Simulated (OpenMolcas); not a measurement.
**Cr⁴⁺ among point charges: CASSCF and CASPT2 levels and susceptibility**

Aim: the splitting of the states of Cr⁴⁺ in the field of 6 point charges, its lowest levels with spin-orbit coupling and its magnetic susceptibility.

The numbers are computed with OpenMolcas 26.06 (state-averaged CASSCF and CASPT2, spin-orbit coupling by RASSI with atomic mean-field integrals), except any that are marked as measured or tabulated.

### Step 1. The atom as given

* Species: Cr⁴⁺ (chromium, Z = 24, 20 electrons)
* Basis: ANO-RCC-VDZP [5s4p2d1f], 34 functions
* Scalar Hamiltonian: DKH2, point nucleus
* Inactive shells: 1s 2s 2p 3s 3p
* Active space: 2 electrons in 5 orbitals (3d)
* Some configurations of this space: 3d²
* Orbitals: optimised for each spin and parity, averaged over all roots

Outer shells as boxes (Hund's rule):

3d2
```
3d [↑ ][↑ ][  ][  ][  ]
```

The ion sits among 6 point charges of -2.2 e arranged as an octahedron (Oh), 1.97 Å from the ion.

Each step is its own input file, run in one work folder so that later steps find the files of earlier ones. Labels, J, g values, rates, χT and fits are worked out afterwards by a script from the matrices that RASSI stores. The input lists half of the charges; inversion (Group=XYZ) makes the rest.

### Step 2. Basis and integrals

Input file a.inp:

```
&GATEWAY
Coord
1

Cr 0.0 0.0 0.0
Basis=ANO-RCC-VDZP
Group=XYZ
NoMove
AngMom=0.0 0.0 0.0
AMFI
XField
3 Angstrom 0
1.970000 0.000000 0.000000 -2.200000
0.000000 1.970000 0.000000 -2.200000
0.000000 0.000000 1.970000 -2.200000
&SEWARD
```

Run with:

```bash
$ OMP_NUM_THREADS=1 MOLCAS_MEM=1689 MOLCAS_PROJECT=a pymolcas a.inp > a.log
```

Standard output:

```text
Basis set label: CR.ANO-RCC...5S4P2D1F.

      Electronic valence basis set:
      ------------------
      Associated Effective Charge  24.000000 au
      Associated Actual Charge     24.000000 au
      Nuclear Model: Point charge

      Shell  nPrim  nBasis  Cartesian Spherical Contaminant
         s      21       5        X
         p      15       4        X
         d      10       2                 X
         f       6       1                 X
                  Relativistic Douglas-Kroll-Hess integrals:
                    - DKH order of Hamiltonian: 2
                    - DKH order of Properties : 0
                  Atomic mean-field integrals
```

### Step 3. CASSCF: triplets of even parity, 10 roots

Input file a.inp:

```
&RASSCF
FileOrb=start.orb
Symmetry=1
Spin=3
nActEl=2 0 0
Inactive=3 6
Ras2=5 0
CIRoot=10 10 1
SDav=10
CIMx=300
Iter=120 100
PrWF=0.3
OrbListing=Nothing
MaxOrb=0
>>> COPY $Project.JobIph JOB001
```

start.orb holds the contracted functions of the basis, ordered by shell, or the orbitals of the step before.

Standard output, cut to the lines that bear on the results:

```text
[...]
      Number of active orbitals                  5
[...]
      Spin quantum number                      1.0
[...]
      Active orbitals                            5   0
[...]
      Number of CSFs                            10
      Number of root(s) required                10
[...]
      Convergence after  7 iterations
[...]
      Natural orbitals and occupation numbers for root  1
      sym 1:   0.000000   0.862083   0.137917   0.862083   0.137917
      Natural orbitals and occupation numbers for root  2
      sym 1:   0.048850   0.000000   0.951150   0.951150   0.048850
      Natural orbitals and occupation numbers for root  3
      sym 1:   0.954327   0.954327  -0.000000   0.045673   0.045673
::    RASSCF root number  1 Total energy:  -1060.19392688
::    RASSCF root number  2 Total energy:  -1060.19392688
::    RASSCF root number  3 Total energy:  -1060.19392688
[...]
::    RASSCF root number  7 Total energy:  -1060.16221551
::    RASSCF root number  8 Total energy:  -1060.09557231
::    RASSCF root number  9 Total energy:  -1060.09557231
::    RASSCF root number 10 Total energy:  -1060.09557231
```

### Step 4. CASSCF: singlets of even parity, 15 roots

Input file a.inp:

```
&RASSCF
FileOrb=start.orb
Symmetry=1
Spin=1
nActEl=2 0 0
Inactive=3 6
Ras2=5 0
CIRoot=15 15 1
SDav=15
CIMx=300
Iter=120 100
PrWF=0.3
OrbListing=Nothing
MaxOrb=0
>>> COPY $Project.JobIph JOB002
```

Standard output, cut to the lines that bear on the results:

```text
[...]
      Number of active orbitals                  5
[...]
      Spin quantum number                      0.0
[...]
      Active orbitals                            5   0
[...]
      Number of CSFs                            15
      Number of root(s) required                15
[...]
      Convergence after  7 iterations
[...]
      Natural orbitals and occupation numbers for root  1
      sym 1:   0.313409   0.685684   0.656377   0.000084   0.344446
      Natural orbitals and occupation numbers for root  2
      sym 1:   0.004817   0.336809   0.802941   0.187013   0.668419
      Natural orbitals and occupation numbers for root  3
      sym 1:   0.001126   0.223175   0.772705   0.296359   0.706636
::    RASSCF root number  1 Total energy:  -1060.11671852
::    RASSCF root number  2 Total energy:  -1060.11671852
::    RASSCF root number  3 Total energy:  -1060.11671852
[...]
::    RASSCF root number 12 Total energy:  -1060.06510975
::    RASSCF root number 13 Total energy:  -1060.06117335
::    RASSCF root number 14 Total energy:  -1060.06117335
::    RASSCF root number 15 Total energy:  -1059.90285896
```

### Step 5. RASSI: spin-orbit coupling between the states

Input file a.inp:

```
&RASSI
NrOfJobIphs=2 10 15
1 2 3 4 5 6 7 8 9 10
1 2 3 4 5 6 7 8 9 10 11 12 13 14 15
IphNames
JOB001
JOB002
EJob
SpinOrbit
DIPRint=1.0
SOCoupling=1000.0
Subsets=2
Property=9
'ANGMOM' 1 'ANGMOM' 2 'ANGMOM' 3 'MLTPL  1' 1 'MLTPL  1' 2 'MLTPL  1' 3
'AMFI' 1 'AMFI' 2 'AMFI' 3
SOProperty=3
'ANGMOM' 1 'ANGMOM' 2 'ANGMOM' 3
```

Standard output, cut to the lines that bear on the results:

```text
SPIN-FREE ENERGIES:
  (Shifted by EMIN (a.u.) =      -1060.1939268815)
 SF State       Relative EMIN(au)   Rel lowest level(eV)    D:o, cm**(-1)      L_eff
     1             0.0000000000        0.0000000000              0.0000         3.0
     2             0.0000000000        0.0000000000              0.0000         3.0
     3             0.0000000000        0.0000000000              0.0000         3.0
     4             0.0142962598        0.3890210468           3137.6663         3.0
     5             0.0142962598        0.3890210468           3137.6663         3.0
     6             0.0142962598        0.3890210468           3137.6663         3.0
     7             0.0317113666        0.8629102448           6959.8405         3.0
    11             0.0772083571        2.1009464267          16945.2757         2.1
    12             0.0772083571        2.1009464267          16945.2757         2.1
    13             0.0772083571        2.1009464267          16945.2757         2.1
[...]
Eigenvalues of complex Hamiltonian:
   -----------------------------------
  (Shifted by EMIN (a.u.) =      -1060.1939268815)
 SO State       Relative EMIN(au)   Rel lowest level(eV)    D:o, cm**(-1)     J-value
     1            -0.0016047941        0.0000000000              0.0000         1.9
     2            -0.0016047941        0.0000000000              0.0000         2.1
     3            -0.0013216194        0.0077055752             62.1497         2.2
     4            -0.0013216194        0.0077055752             62.1497         2.1
     5            -0.0013216194        0.0077055752             62.1497         2.2
     6             0.0009692131        0.0700423028            564.9293         2.4
     7             0.0009692131        0.0700423028            564.9293         3.0
     8             0.0009692131        0.0700423028            564.9293         3.0
     9             0.0022641720        0.1052799304            849.1399         3.2
    10             0.0135351697        0.4119794032           3322.8380         2.4
    11             0.0137422994        0.4176156887           3368.2977         2.4
[...]
```

These steps: 2.9 s of run time, 1 thread, shared host.

States without spin-orbit coupling:

```csv
state,degeneracy,E (cm-1),free-ion L (%)
3T1,3,0,F (99)
3T2,3,3138,F (100)
3A2,1,6960,F (100)
1T2,3,16945,D (95)
1E,2,17985,D (84)
3T1,3,21586,P (99)
1T2,3,26045,G (95)
1T1,3,27941,G (100)
1A1,1,28272,G (98)
1E,2,29136,G (84)
1A1,1,63882,S (98)
```

With spin-orbit coupling:

```tsv
E (cm-1)	Degeneracy	Label	2S+1
0.0	2	E	3
62.1	3	T2	3
564.9	3	T1	3
849.1	1	A1	3
3323	1	A2	3
3368	3	T2	3
3607	3	T1	3
3658	2	E	3
7364	3	T2	3
17274	3	T2	1
18289	2	E	1
21588	1	A1	3
21771	3	T1	3
22146	3	T2	3
22162	2	E	3
26405	3	T2	1
28297	3	T1	1
28629	1	A1	1
29499	2	E	1
64250	1	A1	1
```

Powder χT (cm³ K/mol): 0.00 at 2 K, 0.01 at 5 K, 0.02 at 10 K, 0.03 at 20 K, 0.10 at 50 K, 0.21 at 100 K, 0.31 at 150 K, 0.41 at 200 K, 0.51 at 250 K, 0.60 at 300 K.

A ligand-field fit to the states below 45000 cm-1 gives 10Dq = 3906 cm-1, B = 1272 cm-1 and C = 4753 cm-1 (C/B = 3.74), with a deviation of 67 cm-1.

Orbitals of the lowest block (energies include the constant potential of the surroundings):

```csv
shell,space,energy (hartree),mean occupation,⟨r²⟩ (bohr²)
1s,inactive,-220.7786,2.000,0.00539
2s,inactive,-25.4065,2.000,0.100
2p,inactive,-21.0367,6.000,0.0823
3s,inactive,-2.0404,2.000,0.890
3p,inactive,-0.7104,6.000,0.997
3d,RAS2,,2.000,1.26
```

### Step 6. CASPT2: IPEA 0.25, imaginary shift 0.1 (closed shells correlated: 3s 3p)

Input file a.inp:

```
>>> COPY JOB001 $Project.JobIph
&CASPT2
Multistate=10 1 2 3 4 5 6 7 8 9 10
NoMult
Frozen=2 3
IPEA=0.25
Imaginary=0.1
MaxIter=60
WThr=0.0 0.3 0.05
PrWF=0.5
NoMix
>>> COPY JOB002 $Project.JobIph
&CASPT2
Multistate=15 1 2 3 4 5 6 7 8 9 10 11 12 13 14 15
NoMult
Frozen=2 3
IPEA=0.25
Imaginary=0.1
MaxIter=60
WThr=0.0 0.3 0.05
PrWF=0.5
NoMix
```

Run with:

```bash
$ OMP_NUM_THREADS=1 MOLCAS_MEM=1689 MOLCAS_PROJECT=a pymolcas a.inp > a.log
```

Standard output, cut to the lines that bear on the results:

```text
[...]
      Active orbitals                            5   0
[...]
      E2 (Variational):          -0.2298852769
      Total energy:           -1060.4238121584
[...]
::    CASPT2 Root  1     Total energy:  -1060.42381216
::    CASPT2 Root  2     Total energy:  -1060.42239973
[...]
::    CASPT2 Root 12     Total energy:  -1060.30554104
::    CASPT2 Root 13     Total energy:  -1060.29845737
::    CASPT2 Root 14     Total energy:  -1060.29855528
::    CASPT2 Root 15     Total energy:  -1060.16802593
```

This run: 0.93 s of run time, 1 thread, shared host.

SS-CASPT2: lowest energy less the reference's lowest, -0.2289 hartree; reference weights 0.955 to 0.966.

Spin-free states, with their symmetry labels:

```csv
state,degeneracy,E (cm-1),free-ion L (%)
3T1,3,0,F (99)
3T2,3,3414,F (100)
3A2,1,7677,F (100)
1T2,3,13941,D (95)
1E,2,15288,D (84)
3T1,3,18576,P (99)
1T2,3,23651,G (95)
1A1,1,25747,G (98)
1T1,3,26451,G (100)
1E,2,27291,G (84)
1A1,1,55928,S (98)
```

With spin-orbit coupling:

| E (cm-1) | Degeneracy | Label | 2S+1 |
| --- | --- | --- | --- |
| 0 | 2 | E | 3 |
| 59 | 3 | T2 | 3 |
| 560 | 3 | T1 | 3 |
| 840 | 1 | A1 | 3 |
| 3600 | 1 | A2 | 3 |
| 3640 | 3 | T2 | 3 |
| 3880 | 3 | T1 | 3 |
| 3920 | 2 | E | 3 |
| 8070 | 3 | T2 | 3 |
| 14270 | 3 | T2 | 1 |
| 15580 | 2 | E | 1 |
| 18570 | 1 | A1 | 3 |
| 18760 | 3 | T1 | 3 |
| 19130 | 3 | T2 | 3 |
| 19150 | 2 | E | 3 |
| 24010 | 3 | T2 | 1 |
| 26100 | 1 | A1 | 1 |
| 26800 | 3 | T1 | 1 |
| 27650 | 2 | E | 1 |
| 56290 | 1 | A1 | 1 |

Powder χT (cm³ K/mol): 0.00 at 2 K, 0.01 at 5 K, 0.02 at 10 K, 0.03 at 20 K, 0.10 at 50 K, 0.21 at 100 K, 0.31 at 150 K, 0.41 at 200 K, 0.51 at 250 K, 0.60 at 300 K.

A ligand-field fit to the states below 45000 cm-1 gives 10Dq = 4916 cm-1, B = 1098 cm-1 and C = 4424 cm-1 (C/B = 4.03), with a deviation of 609 cm-1.

### Step 7. The methods side by side

A. CASSCF
B. SS-CASPT2, IPEA 0.25, imaginary shift 0.1 (closed shells correlated: 3s 3p)

```csv
method,ground state,first state of that spin (cm-1),first gap with spin-orbit (cm-1),χT at 300 K
A,3T1,3T2 3138,62.1,0.60
B,3T1,3T2 3414,58.9,0.60
```

### Step 8. Results

| quantity | value |
| --- | --- |
| method | SS-CASPT2, IPEA 0.25, imaginary shift 0.1 (closed shells correlated: 3s 3p) |
| spin-free ground state | 3T1, 3-fold in its orbital part |
| first state of the same spin within the active space | 3T2 at 3410 cm⁻¹ |
| lowest level | 2-fold E, g = 0.00, 0.00, 0.00 |
| next level | 58.9 cm⁻¹ |
| χT at 300 K | 0.60 cm³ K/mol |
| effective moment at 300 K | 2.19 μB |

Cost by method:

```csv
method,time of its own steps,time with the reference
A. CASSCF,2.9 s,2.9 s
"B. SS-CASPT2, IPEA 0.25, imaginary shift 0.1, +3s 3p",0.93 s,3.9 s
```

Times are of one thread on a shared host.

In words: The spin-free ground state (3T1) comes to 99 % from free-ion F terms and keeps the highest spin of the shell. χT at 300 K is 0.60, against 1.00 cm³ K/mol for the spin alone, so spin-orbit coupling lowers it. A ligand-field fit to the states below 45000 cm-1 gives 10Dq = 4916 cm-1, B = 1098 cm-1 and C = 4424 cm-1 (C/B = 4.03), with a deviation of 609 cm-1. CASPT2 does not keep the components of a term degenerate, and the means are used. The field of point charges can differ much from that of real complexes. Point charges carry no covalency, so the field is a model and not that of real ligands.

Cost: of two timed runs behind this, the shorter needed 0.93 s of wall time and the longer 2.9 s, on one thread (processor not recorded).
